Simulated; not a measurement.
# In3Cu: the cost of one run

Computed with an electronic-structure code (DFT PBE, scalar-relativistic, plane waves, PAW, unless a step's input says otherwise).

### Step 1. The system as given

Symmetry: I4/mmm, No. 139, tetragonal system. The conventional cell has a = 4.504 Å, b = 4.504 Å, c = 9.626 Å, α = 90.00°, β = 90.00°, γ = 90.00°. In (site symmetry -4m2) is surrounded by 8 In at 3.18 to 3.30 Å and 4 Ag at 3.30 Å. In (site symmetry 4/mmm) is surrounded by 4 Ag at 3.18 Å and 8 In at 3.30 Å. Ag (site symmetry 4/mmm) has 12 In at 3.18 to 3.30 Å as nearest neighbours.

Structure file:

```xyz
4
Lattice="-2.2519 2.2519 4.8128 2.2519 -2.2519 4.8128 2.2519 2.2519 -4.8128" Properties=species:S:1:pos:R:3 pbc="T T T"
In    0.0000    2.2519    2.4064
In    2.2519    0.0000    2.4064
In    0.0000    0.0000    4.8128
Ag    0.0000    0.0000    0.0000
```

The structure comes from the Materials Project (structure only).

### Step 2. One element swapped, cell strained: Ag → Cu, first probe

The change: Cu takes all sites of Ag, and lengths are scaled by 0.986 as a first guess of the size; strain xx, yy, zz, yz, xz, xy = +0.6, +0.6, +6.6, +0.0, +0.0, +0.0 %.

The input, input.yaml:

```yaml
crystal:
  lattice:
    - [-2.2340107904, 2.2340107904, 5.0593900139]
    - [2.2340107904, -2.2340107904, 5.0593900139]
    - [2.2340107904, 2.2340107904, -5.0593900139]
  atoms:
    - { symbol: In, position: [0.75, 0.25, 0.5] }
    - { symbol: In, position: [0.25, 0.75, 0.5] }
    - { symbol: In, position: [0.5, 0.5, 0.0] }
    - { symbol: Cu, position: [0.0, 0.0, 0.0] }
basis:
  ecutwfc: 420
kpoints:
  mp_grid: { grid: [6, 6, 6] }
hamiltonian:
  xc: pbe
scf:
  occupations: { method: gaussian, width: 0.1 }
output:
  forces: true
  stress: true
  eigenvalues: true
```

On the command line:

```console
$ dft run input.yaml --threads 1 --pin off --max-ram 1331MiB --backend cpu --events-out ev --progress --plain --runs-dir out
```

What time and memory should one allow on 1 thread of an x86-64 CPU, shared host?

About 3.7 s, with a peak of 0.47 GiB.
